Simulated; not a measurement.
**BaBr: from a guess to a relaxed structure**

Where does this trial cell of BaBr go when cell and atoms are let free?

Method: DFT PBE, scalar-relativistic, plane waves, PAW.

## (1) Starting point

It takes space group Pm-3m (No. 221, cubic). Conventional cell: a = 4.378 Å, b = 4.378 Å, c = 4.378 Å, α = 90.00°, β = 90.00°, γ = 90.00°. Ba (site symmetry m-3m) is surrounded by 8 Br at 3.79 Å. Br (site symmetry m-3m) has 8 Ba at 3.79 Å in its first shell of neighbours.

Structure file:

```cif
data_structure
_symmetry_space_group_name_H-M 'P 1'
_symmetry_Int_Tables_number 1
_cell_length_a 4.3777
_cell_length_b 4.3777
_cell_length_c 4.3777
_cell_angle_alpha 90.000
_cell_angle_beta 90.000
_cell_angle_gamma 90.000
_cell_volume 83.90
loop_
_atom_site_label
_atom_site_type_symbol
_atom_site_fract_x
_atom_site_fract_y
_atom_site_fract_z
_atom_site_occupancy
Ba1 Ba 0.50000 0.50000 0.50000 1
Br1 Br 0.00000 0.00000 0.00000 1
```

Recipe of the guess: species swapped into a database cell of ZrZn (Pm-3m, No. 221), with Ba on the Zr sites and Br on the Zn sites. Lengths come from tabulated atomic sizes and are only a guess.

## (2) Probe: one point on a coarse mesh

Contents of input.yaml:

```yaml
crystal:
  lattice:
    - [4.37770442, 0.0, 0.0]
    - [0.0, 4.37770442, 0.0]
    - [0.0, 0.0, 4.37770442]
  atoms:
    - { symbol: Ba, position: [0.5, 0.5, 0.5] }
    - { symbol: Br, position: [0.0, 0.0, 0.0] }
basis:
  ecutwfc: 420
kpoints:
  mp_grid: { grid: [4, 4, 4] }
hamiltonian:
  xc: pbe
scf:
  occupations: { method: gaussian, width: 0.1 }
  lower_state_search: "off"
output:
  forces: true
  stress: true
  eigenvalues: true
```

The run is started by

```console
> dft run input.yaml --threads 1 --pin off --max-ram 2560MiB --backend cpu --events-out ev --progress --plain --runs-dir out
```

Standard output (excerpt; [...] marks lines left out):

```text
Warning: RAYON_NUM_THREADS=1 ignored (pool sized by the plan → 1); use --threads N
[...]
Pseudopotentials: kind: paw
Pseudopotential: Ba, paw, valence charge 10, recommended cutoff 420 eV (normal), Ba.paw
Pseudopotential: Br, paw, valence charge 7, recommended cutoff 420 eV (normal), Br.paw
Functional definition: PBE
[...]
Crystal: 2 atoms, lattice volume = 83.896 Å³
Basis set: ecut = 420 eV, 1647 PW (Γ), exchange–correlation on 60×60×60 points (8 copies of the dense FFT grid, shifted against one another)
Bands: 13, of which v1, the nominal top of the filled ones, is band 9 counted from 1 (8 counted from 0)
Symmetry: 48 space group operations
Space group: Pm-3m (ITA 221), of the structure as read, at distance tolerance 4.4e-5 Å
k-points: 10 of 64
[...]
SCF iter   1: F=—  HF=-8735.380562 eV  |F-HF|=—  |Δ(HF+E_count)|=         —  Δρ=1.88e-3  dr2=4.80e-3  ethr=1.77e-3  ⟨swp⟩=9.7  Hψ=1007  notcnv=0
[...]
SCF iter   6: F=-8735.381285 eV  HF=-8735.381285 eV  |F-HF|=1.48e-8  |Δ(HF+E_count)|=   1.68e-7  Δρ=3.43e-6  dr2=1.45e-8  ethr=5.88e-10  ⟨swp⟩=7.7  Hψ=755  notcnv=0
[...]
SCF converged after 6 iterations
Free energy (F): -8735.381285 eV
[...]
E sigma→0 (E₀):  -8735.368714 eV
Entropy (-TS):   -0.025142 eV (-12.571 meV/atom)
Fermi energy:    7.439973 eV
[...]
--- Forces (eV/Å), atoms counted from 1 ---
  atom   1  Ba     0.00000000    -0.00000000     0.00000000
  atom   2  Br    -0.00000000     0.00000000     0.00000000
[...]
--- Stress (GPa, compression-positive) ---
       -2.259010      -0.000000       0.000000
        0.000000      -2.259010       0.000000
        0.000000       0.000000      -2.259010
  P = ⅓ Tr σ = -2.2590 GPa (-22.590 kbar)
--- Band table (eV; the first three rows and the last of 10) ---
  k-point 0: bands = ["-22.3059", "-9.4022", "-7.3515", "-7.3515", "-7.3515", "2.8353", "2.8353", "2.8353", "6.1153", "6.8337", "6.8337", "10.3754", "10.3754"]
[...]
```

Run time: 1.4 s. Hardware: 1 thread of Intel Xeon Platinum 8259CL at 2.50GHz (Skylake/Cascade Lake), shared host; peak memory 0.35 GiB.

From the probe: pressure -2.3 GPa, largest force 0.00 eV/Å, gap on this mesh none (metal). The coarse relaxation is skipped.

## (3) Final relaxation

input.yaml, as its differences from that of step 2:

```diff
@@ -11,3 +11,3 @@
 kpoints:
-  mp_grid: { grid: [4, 4, 4] }
+  mp_grid: { grid: [12, 12, 12] }
 hamiltonian:
@@ -16,3 +16,2 @@
   occupations: { method: gaussian, width: 0.1 }
-  lower_state_search: "off"
 output:
@@ -21 +20,6 @@
   eigenvalues: true
+relax:
+  adjacent_minimum: "off"
+  f_tol: 0.01
+  max_steps: 80
+  cell: { stress_tol: 0.05 }
```

The run is started by

```console
> dft run input.yaml --threads 1 --pin off --max-ram 2560MiB --backend cpu --events-out ev --progress --plain --runs-dir out
```

Standard output:

```text
Warning: RAYON_NUM_THREADS=1 ignored (pool sized by the plan → 1); use --threads N
Engine: dft, x86_64-unknown-linux-gnu
[... 4 set-up lines as earlier in the session ...]
  parameter kappa = 0.804
  parameter beta = 0.06672455060314922
  exchange = pbe_x(kappa = kappa, mu = beta*pi^2/3)
  correlation = pbe_c(beta = beta)
Crystal: 2 atoms, lattice volume = 83.896 Å³
Basis set: ecut = 420 eV, 1647 PW (Γ), exchange–correlation on 60×60×60 points (8 copies of the dense FFT grid, shifted against one another)
Bands: 13, of which v1, the nominal top of the filled ones, is band 9 counted from 1 (8 counted from 0)
[... 2 set-up lines as earlier in the session ...]
k-points: 84 of 1728
Non-local potential: Ba, projectors of the file, l = 0: 3, l = 1: 2, l = 2: 2, l = 3: 2
Non-local potential: Br, projectors of the file, l = 0: 2, l = 1: 2, l = 2: 2
PAW form: soft (Blöchl's): semilocal exchange-correlation on the pseudo side does not see the compensation charge
PAW one-centre angular grid: Ba, 194 points (default); XC on 64 Gauss nodes
PAW one-centre angular grid: Br, 110 points (default); XC on 64 Gauss nodes
Initial density: superposition of atomic densities (neutral atoms: chi_scale 0, normalization atom), corrected by the library's trained network
Initial wavefunctions: pseudopotential atomic-orbital guess
Functional: x = pbe(κ = 0.804, μ = 0.2195149727645171), c = pbe(β = 0.06672455060314922)
SCF iter   1: F=—  HF=-8735.356152 eV  |F-HF|=—  |Δ(HF+E_count)|=         —  Δρ=1.59e-3  dr2=2.68e-3  ethr=1.77e-3  ⟨swp⟩=10.5  Hψ=8816  notcnv=0
preconditioner: auto → Kerker (q_TF=auto, 2.091 Å⁻¹)  [metal: Δε(μ)=0.021 eV  Ē_g=6.018 eV  σ=0.100 eV  W_gap=0.12  n_scr=18 (ndim 8)  ℏωp=10.7 eV  f_vac=0.000  D(μ)=3.32/eV (n_scr^D=26)]
SCF iter   2: F=—  HF=-8735.356812 eV  |F-HF|=—  |Δ(HF+E_count)|=   6.60e-4  Δρ=1.00e-3  dr2=1.09e-3  ethr=1.57e-5  ⟨swp⟩=2.3  Hψ=2301  notcnv=0
SCF iter   3: F=—  HF=-8735.357264 eV  |F-HF|=—  |Δ(HF+E_count)|=   4.52e-4  Δρ=2.01e-4  dr2=5.01e-5  ethr=6.40e-6  ⟨swp⟩=2.3  Hψ=1429  notcnv=0
SCF iter   4: F=—  HF=-8735.357287 eV  |F-HF|=—  |Δ(HF+E_count)|=   2.33e-5  Δρ=4.93e-5  dr2=2.49e-6  ethr=2.95e-7  ⟨swp⟩=2.4  Hψ=1677  notcnv=0
SCF iter   5: F=—  HF=-8735.357289 eV  |F-HF|=—  |Δ(HF+E_count)|=   1.56e-6  Δρ=9.77e-6  dr2=1.43e-7  ethr=1.46e-8  ⟨swp⟩=2.8  Hψ=1809  notcnv=0
SCF iter   6: F=-8735.357289 eV  HF=-8735.357289 eV  |F-HF|=6.50e-9  |Δ(HF+E_count)|=   7.46e-8  Δρ=2.75e-6  dr2=9.22e-9  ethr=5.88e-10  ⟨swp⟩=6.9  Hψ=6031  notcnv=0
SCF 1 converged in 6 iterations: F = -8735.357289 eV  dr2 = 9.22e-9
relax step   1: F+E_penalty+E_count = -8735.35728912 eV  Δ(F+E_penalty+E_count) = +0.000e0 eV  max|allowed force component| = 3.471e-29 eV/Å  Δτ_max = 0.0000 Å  P = -2.533 GPa  Ω = 83.896 Å³  (6 SCF iters, dr2 threshold 1.00e-7 eV, accepted)
Crystal: 2 atoms, lattice volume = 78.271 Å³
Basis set: ecut = 420 eV, 1551 PW (Γ), exchange–correlation on 60×60×60 points (8 copies of the dense FFT grid, shifted against one another)
Initial density: handed on by an earlier stage of this run
Initial wavefunctions: those handed on with the density
iter 1 solved again at ethr=2.14e-4 eV; its pass at ethr=3.10e-3 eV (dr2=3.63e-2 eV) is discarded
SCF iter   1: F=—  HF=-8735.454145 eV  |F-HF|=—  |Δ(HF+E_count)|=         —  Δρ=3.90e-3  dr2=3.67e-2  ethr=2.14e-4  ⟨swp⟩=1.2  Hψ=9323  notcnv=0
preconditioner: auto → Kerker (q_TF=auto, 2.115 Å⁻¹)  [metal: Δε(μ)=0.014 eV  Ē_g=10.927 eV  σ=0.100 eV  W_gap=0.08  n_scr=18 (ndim 8)  ℏωp=15.1 eV  f_vac=0.000  D(μ)=2.96/eV (n_scr^D=26)]
SCF iter   2: F=—  HF=-8735.445885 eV  |F-HF|=—  |Δ(HF+E_count)|=   8.26e-3  Δρ=2.22e-3  dr2=1.33e-2  ethr=2.14e-4  ⟨swp⟩=1.0  Hψ=1096  notcnv=0
SCF iter   3: F=—  HF=-8735.441781 eV  |F-HF|=—  |Δ(HF+E_count)|=   4.10e-3  Δρ=7.77e-4  dr2=8.29e-4  ethr=7.85e-5  ⟨swp⟩=2.1  Hψ=1401  notcnv=0
SCF iter   4: F=—  HF=-8735.441695 eV  |F-HF|=—  |Δ(HF+E_count)|=   8.65e-5  Δρ=1.64e-4  dr2=2.65e-5  ethr=4.88e-6  ⟨swp⟩=2.6  Hψ=2018  notcnv=0
SCF iter   5: F=—  HF=-8735.441687 eV  |F-HF|=—  |Δ(HF+E_count)|=   7.67e-6  Δρ=4.55e-5  dr2=2.78e-6  ethr=1.56e-7  ⟨swp⟩=2.0  Hψ=1739  notcnv=0
SCF iter   6: F=-8735.441688 eV  HF=-8735.441688 eV  |F-HF|=1.17e-7  |Δ(HF+E_count)|=   6.90e-7  Δρ=9.23e-6  dr2=8.67e-8  ethr=1.18e-9  ⟨swp⟩=5.4  Hψ=6928  notcnv=0
SCF 2 converged in 6 iterations: F = -8735.441688 eV  dr2 = 8.67e-8
relax step   2: F+E_penalty+E_count = -8735.44168778 eV  Δ(F+E_penalty+E_count) = -8.440e-2 eV  max|allowed force component| = 1.837e-30 eV/Å  Δτ_max = 0.0000 Å  P = -2.210 GPa  Ω = 78.271 Å³  energy of the carried Pulay correction = +1.603e-4 eV  (6 SCF iters, dr2 threshold 2.00e-7 eV, accepted)
Crystal: 2 atoms, lattice volume = 67.130 Å³
Basis set: ecut = 420 eV, 1357 PW (Γ), exchange–correlation on 60×60×60 points (8 copies of the dense FFT grid, shifted against one another)
iter 1 solved again at ethr=7.13e-4 eV; its pass at ethr=3.10e-3 eV (dr2=1.21e-1 eV) is discarded
SCF iter   1: F=—  HF=-8735.578232 eV  |F-HF|=—  |Δ(HF+E_count)|=         —  Δρ=7.96e-3  dr2=1.21e-1  ethr=7.13e-4  ⟨swp⟩=1.0  Hψ=10373  notcnv=0
preconditioner: auto → none  [metal: Δε(μ)=0.026 eV  Ē_g=12.303 eV  σ=0.100 eV  W_gap=0.14  n_scr=6 (ndim 8)  ℏωp=17.6 eV  f_vac=0.000  D(μ)=2.28/eV (n_scr^D=18)]
SCF iter   2: F=—  HF=-8735.538037 eV  |F-HF|=—  |Δ(HF+E_count)|=   4.02e-2  Δρ=3.74e-3  dr2=9.80e-3  ethr=7.11e-4  ⟨swp⟩=3.1  Hψ=2118  notcnv=0
SCF iter   3: F=—  HF=-8735.536107 eV  |F-HF|=—  |Δ(HF+E_count)|=   1.93e-3  Δρ=1.49e-3  dr2=1.42e-3  ethr=5.76e-5  ⟨swp⟩=2.2  Hψ=1857  notcnv=0
SCF iter   4: F=—  HF=-8735.536095 eV  |F-HF|=—  |Δ(HF+E_count)|=   1.26e-5  Δρ=1.11e-4  dr2=1.02e-5  ethr=8.36e-6  ⟨swp⟩=2.1  Hψ=1824  notcnv=0
SCF iter   5: F=—  HF=-8735.536085 eV  |F-HF|=—  |Δ(HF+E_count)|=   9.28e-6  Δρ=3.52e-5  dr2=5.52e-7  ethr=6.00e-8  ⟨swp⟩=2.3  Hψ=1771  notcnv=0
SCF iter   6: F=-8735.536086 eV  HF=-8735.536086 eV  |F-HF|=2.47e-8  |Δ(HF+E_count)|=   5.20e-7  Δρ=6.00e-6  dr2=4.25e-8  ethr=1.18e-9  ⟨swp⟩=7.3  Hψ=6545  notcnv=0
SCF 3 converged in 6 iterations: F = -8735.536086 eV  dr2 = 4.25e-8
relax step   3: F+E_penalty+E_count = -8735.53608589 eV  Δ(F+E_penalty+E_count) = -9.440e-2 eV  max|allowed force component| = 1.003e-30 eV/Å  Δτ_max = 0.0000 Å  P = -0.240 GPa  Ω = 67.130 Å³  energy of the carried Pulay correction = +5.133e-4 eV  (6 SCF iters, dr2 threshold 2.00e-7 eV, accepted)
Crystal: 2 atoms, lattice volume = 65.989 Å³
Basis set: ecut = 420 eV, 1309 PW (Γ), exchange–correlation on 60×60×60 points (8 copies of the dense FFT grid, shifted against one another)
iter 1 solved again at ethr=6.81e-6 eV; its pass at ethr=3.10e-3 eV (dr2=1.16e-3 eV) is discarded
SCF iter   1: F=—  HF=-8735.536934 eV  |F-HF|=—  |Δ(HF+E_count)|=         —  Δρ=8.21e-4  dr2=1.22e-3  ethr=6.81e-6  ⟨swp⟩=2.0  Hψ=9191  notcnv=0
preconditioner: auto → none  [metal: Δε(μ)=0.007 eV  Ē_g=11.359 eV  σ=0.100 eV  W_gap=0.04  n_scr=6 (ndim 8)  ℏωp=16.5 eV  f_vac=0.000  D(μ)=2.29/eV (n_scr^D=18)]
SCF iter   2: F=—  HF=-8735.536526 eV  |F-HF|=—  |Δ(HF+E_count)|=   4.08e-4  Δρ=3.85e-4  dr2=9.54e-5  ethr=6.81e-6  ⟨swp⟩=2.0  Hψ=1484  notcnv=0
SCF iter   3: F=—  HF=-8735.536499 eV  |F-HF|=—  |Δ(HF+E_count)|=   2.77e-5  Δρ=1.51e-4  dr2=1.46e-5  ethr=5.61e-7  ⟨swp⟩=2.2  Hψ=1540  notcnv=0
SCF iter   4: F=-8735.536499 eV  HF=-8735.536499 eV  |F-HF|=7.26e-8  |Δ(HF+E_count)|=   1.81e-7  Δρ=1.57e-5  dr2=1.40e-7  ethr=8.46e-10  ⟨swp⟩=5.5  Hψ=7158  notcnv=0
SCF 4 converged in 4 iterations: F = -8735.536499 eV  dr2 = 1.40e-7
relax step   4: F+E_penalty+E_count = -8735.53649863 eV  Δ(F+E_penalty+E_count) = -4.127e-4 eV  max|allowed force component| = 3.714e-30 eV/Å  Δτ_max = 0.0000 Å  P = +0.151 GPa  Ω = 65.989 Å³  energy of the carried Pulay correction = +5.525e-4 eV  (4 SCF iters, dr2 threshold 1.44e-7 eV, accepted)
Crystal: 2 atoms, lattice volume = 66.390 Å³
iter 1 solved again at ethr=8.03e-7 eV; its pass at ethr=3.10e-3 eV (dr2=1.37e-4 eV) is discarded
SCF iter   1: F=—  HF=-8735.536737 eV  |F-HF|=—  |Δ(HF+E_count)|=         —  Δρ=2.84e-4  dr2=1.47e-4  ethr=8.03e-7  ⟨swp⟩=2.0  Hψ=9069  notcnv=0
preconditioner: auto → none  [metal: Δε(μ)=0.006 eV  Ē_g=11.356 eV  σ=0.100 eV  W_gap=0.03  n_scr=6 (ndim 8)  ℏωp=16.4 eV  f_vac=0.000  D(μ)=2.34/eV (n_scr^D=18)]
SCF iter   2: F=—  HF=-8735.536689 eV  |F-HF|=—  |Δ(HF+E_count)|=   4.89e-5  Δρ=1.29e-4  dr2=1.09e-5  ethr=8.03e-7  ⟨swp⟩=2.1  Hψ=1519  notcnv=0
SCF iter   3: F=—  HF=-8735.536675 eV  |F-HF|=—  |Δ(HF+E_count)|=   1.36e-5  Δρ=4.86e-5  dr2=1.53e-6  ethr=6.39e-8  ⟨swp⟩=2.2  Hψ=1598  notcnv=0
SCF iter   4: F=-8735.536675 eV  HF=-8735.536675 eV  |F-HF|=5.43e-9  |Δ(HF+E_count)|=   1.38e-7  Δρ=5.09e-6  dr2=1.42e-8  ethr=3.35e-10  ⟨swp⟩=4.9  Hψ=6136  notcnv=0
SCF 5 converged in 4 iterations: F = -8735.536675 eV  dr2 = 1.42e-8
relax step   5: F+E_penalty+E_count = -8735.53667485 eV  Δ(F+E_penalty+E_count) = -1.762e-4 eV  max|allowed force component| = 1.315e-30 eV/Å  Δτ_max = 0.0000 Å  P = +0.003 GPa  Ω = 66.390 Å³  energy of the carried Pulay correction = +5.386e-4 eV  (4 SCF iters, dr2 threshold 5.69e-8 eV, accepted)
Initial wavefunctions: pseudopotential atomic-orbital guess (no wavefunctions were taken with the density)
iter 1 solved again at ethr=5.13e-7 eV; its pass at ethr=3.10e-3 eV (dr2=8.72e-5 eV) is discarded
SCF iter   1: F=—  HF=-8735.536022 eV  |F-HF|=—  |Δ(HF+E_count)|=         —  Δρ=8.43e-5  dr2=5.59e-7  ethr=5.13e-7  ⟨swp⟩=3.2  Hψ=11855  notcnv=0
preconditioner: auto → none  [metal: Δε(μ)=0.008 eV  Ē_g=11.353 eV  σ=0.100 eV  W_gap=0.05  n_scr=6 (ndim 8)  ℏωp=16.4 eV  f_vac=0.000  D(μ)=2.34/eV (n_scr^D=18)]
SCF iter   2: F=—  HF=-8735.536015 eV  |F-HF|=—  |Δ(HF+E_count)|=   6.99e-6  Δρ=4.32e-5  dr2=1.47e-7  ethr=3.29e-9  ⟨swp⟩=2.2  Hψ=1846  notcnv=0
SCF iter   3: F=—  HF=-8735.536016 eV  |F-HF|=—  |Δ(HF+E_count)|=   9.51e-7  Δρ=4.78e-6  dr2=2.56e-8  ethr=8.65e-10  ⟨swp⟩=2.0  Hψ=1740  notcnv=0
SCF iter   4: F=—  HF=-8735.536016 eV  |F-HF|=—  |Δ(HF+E_count)|=   5.03e-9  Δρ=8.89e-7  dr2=1.64e-10  ethr=1.51e-10  ⟨swp⟩=2.0  Hψ=1621  notcnv=0
SCF iter   5: F=—  HF=-8735.536016 eV  |F-HF|=—  |Δ(HF+E_count)|=  2.49e-10  Δρ=3.44e-7  dr2=2.09e-11  ethr=1.00e-12  ⟨swp⟩=7.5  Hψ=6252  notcnv=0
SCF iter   6: F=-8735.536016 eV  HF=-8735.536016 eV  |F-HF|=5.46e-12  |Δ(HF+E_count)|=  3.46e-11  Δρ=9.33e-8  dr2=1.42e-12  ethr=1.00e-12  ⟨swp⟩=5.3  Hψ=4197  notcnv=0
SCF 6 converged in 6 iterations: F = -8735.536016 eV  dr2 = 1.42e-12
relax step   6: F+E_penalty+E_count = -8735.53601634 eV  Δ(F+E_penalty+E_count) = +6.585e-4 eV  max|allowed force component| = 5.259e-31 eV/Å  Δτ_max = 0.0000 Å  P = +0.003 GPa  Ω = 66.390 Å³  stress off target by 2.57e-3 GPa  SCF on the basis re-selected at this cell (its energy is not comparable with the rows above)  (6 SCF iters)
basis re-selected at this cell: Δ(F+E_penalty+E_count) = +6.585e-4 eV, ΔP = -0.000 GPa vs the last step (what re-selecting the basis moved, of the pressure what is left beyond the Pulay correction that the steps carried, after the strain that the cell walked since its last selection, with what the two solves' SCF thresholds leave and, on support functions, any second-order correction that the steps lacked; it is no measure of the basis error at this ecutwfc). This SCF's stress stands 2.57e-3 GPa from its target on what of the cell is left free (relax.cell.stress_tol is 5.00e-2 GPa) and its largest allowed force component is 5.26e-31 eV/Å (relax.f_tol is 1.00e-2 eV/Å): within both
SCF converged after 6 iterations
Free energy (F): -8735.536016 eV
Harris-Foulkes:  -8735.536016 eV  (|F-HF|=5.46e-12)
Internal energy: -8735.524332 eV  (E = F + TS)
E sigma→0 (E₀):  -8735.530174 eV
Entropy (-TS):   -0.011685 eV (-5.842 meV/atom)
Fermi energy:    9.984319 eV
--- Per-component energies (eV) ---
  E_band       = -47.052094
  E_kinetic    = 303.530337
  E_local      = -428.239260  (includes V_loc(G=0)·N_el)
  E_nonlocal   = 127.346405
  E_hartree    = 119.107257
  E_xc         = -433.380023
  E_vxc        = -240.501662  (∫ρ·V_xc dr)
  E_paw        = -7472.560439  (= ΣΔE_a)
  E_vpaw       = -47.402424  (= ΣTr[D̂ρ^β])
  E_aug_tail   = -0.000002  (compensation charges beyond the density's cutoff)
  E_ewald      = -951.328607
  E_smearing   = -0.011685  (= −TS)
  E_closure    = 0.000000  (closes the sum)
  Σ components = -8735.536016   (vs F -8735.536016, Δ=0.00e0)
--- Forces (eV/Å), atoms counted from 1 ---
  atom   1  Ba     0.00000000    -0.00000000    -0.00000000
  atom   2  Br     0.00000000     0.00000000     0.00000000
  max |Σ_I F_I| component: 1.05e-30 eV/Å
--- Stress (GPa, compression-positive) ---
        0.002570      -0.000000       0.000000
       -0.000000       0.002570      -0.000000
        0.000000      -0.000000       0.002570
  P = ⅓ Tr σ = 0.0026 GPa (0.026 kbar)
--- Band table (eV; the first three rows and the last of 84) ---
  k-point 0: bands = ["-19.4110", "-7.7141", "-4.4095", "-4.4095", "-4.4095", "4.8762", "4.8762", "4.8762", "8.8695", "8.8695", "9.2381", "13.4549", "13.4549"]
  k-point 1: bands = ["-19.4075", "-7.7216", "-4.4270", "-4.4036", "-4.4036", "4.7002", "4.8596", "4.8596", "8.9144", "9.0568", "9.4579", "13.4015", "13.4015"]
  k-point 2: bands = ["-19.3978", "-7.7431", "-4.4714", "-4.3872", "-4.3872", "4.2859", "4.8139", "4.8139", "9.0456", "9.5688", "10.0262", "13.2990", "13.2990"]
  k-point 83: bands = ["-19.2640", "-7.3891", "-4.8400", "-4.8400", "-4.8400", "3.2829", "3.2829", "3.2829", "13.2048", "13.2048", "13.2048", "13.6343", "13.6343"]
--- Relaxed structure (5 steps of the walk, 5 accepted, 1 SCFs on fresh bases) ---
  F+E_penalty+E_count = -8735.53601634 eV   max|allowed force component| = 5.259e-31 eV/Å   (the final SCF, on the basis selected at the relaxed cell)
  cell:  # Å, volume = 66.3902 Å³
    - [4.049189026200573, -7.7037197775489426e-34, -2.4074124304840448e-33]
    - [2.5679065925163143e-34, 4.049189026200573, -3.851859888774472e-34]
    - [-1.8938311119807817e-33, -3.851859888774472e-34, 4.049189026200573]
  atoms:
    - { symbol: Ba, position: [0.5, 0.5, 0.5] }
    - { symbol: Br, position: [8.06557781437909e-35, 1.8330858668621132e-35, 7.332343467460791e-36] }
```

Wall time 48 s (1 thread of Intel Xeon Platinum 8259CL at 2.50GHz (Skylake/Cascade Lake), shared host); peak memory 0.47 GiB.

The steps of the relaxation:

| step | energy from step 1 (eV/cell) | largest force component (eV/Å) | pressure (GPa) | volume (Å³) |
| --- | --- | --- | --- | --- |
| 1 | 0.0000 | 0.0000 | -2.53 | 83.90 |
| 2 | -0.0844 | 0.0000 | -2.21 | 78.27 |
| 3 | -0.1788 | 0.0000 | -0.24 | 67.13 |
| 4 | -0.1792 | 0.0000 | 0.15 | 65.99 |
| 5 | -0.1794 | 0.0000 | 0.00 | 66.39 |
| 6 | -0.1787 | 0.0000 | 0.00 | 66.39 |

Step 1 is the start. Step 6 repeats the geometry before it on a plane-wave basis chosen anew for that cell, so its energy need not be comparable with the rows above.

|  | before | after | change |
| --- | --- | --- | --- |
| a (Å) | 4.378 | 4.049 | -7.5 % |
| b (Å) | 4.378 | 4.049 | -7.5 % |
| c (Å) | 4.378 | 4.049 | -7.5 % |
| volume (Å³/atom) | 41.95 | 33.20 | -20.9 % |
| shortest distance (Å) | 3.791 | 3.507 | -7.5 % |
| space group (0.01 Å) | Pm-3m | Pm-3m | same |

Forces and stress were held to the start's 48 operations: a distortion of lower symmetry was not tested.

[end of part 1 of 2]
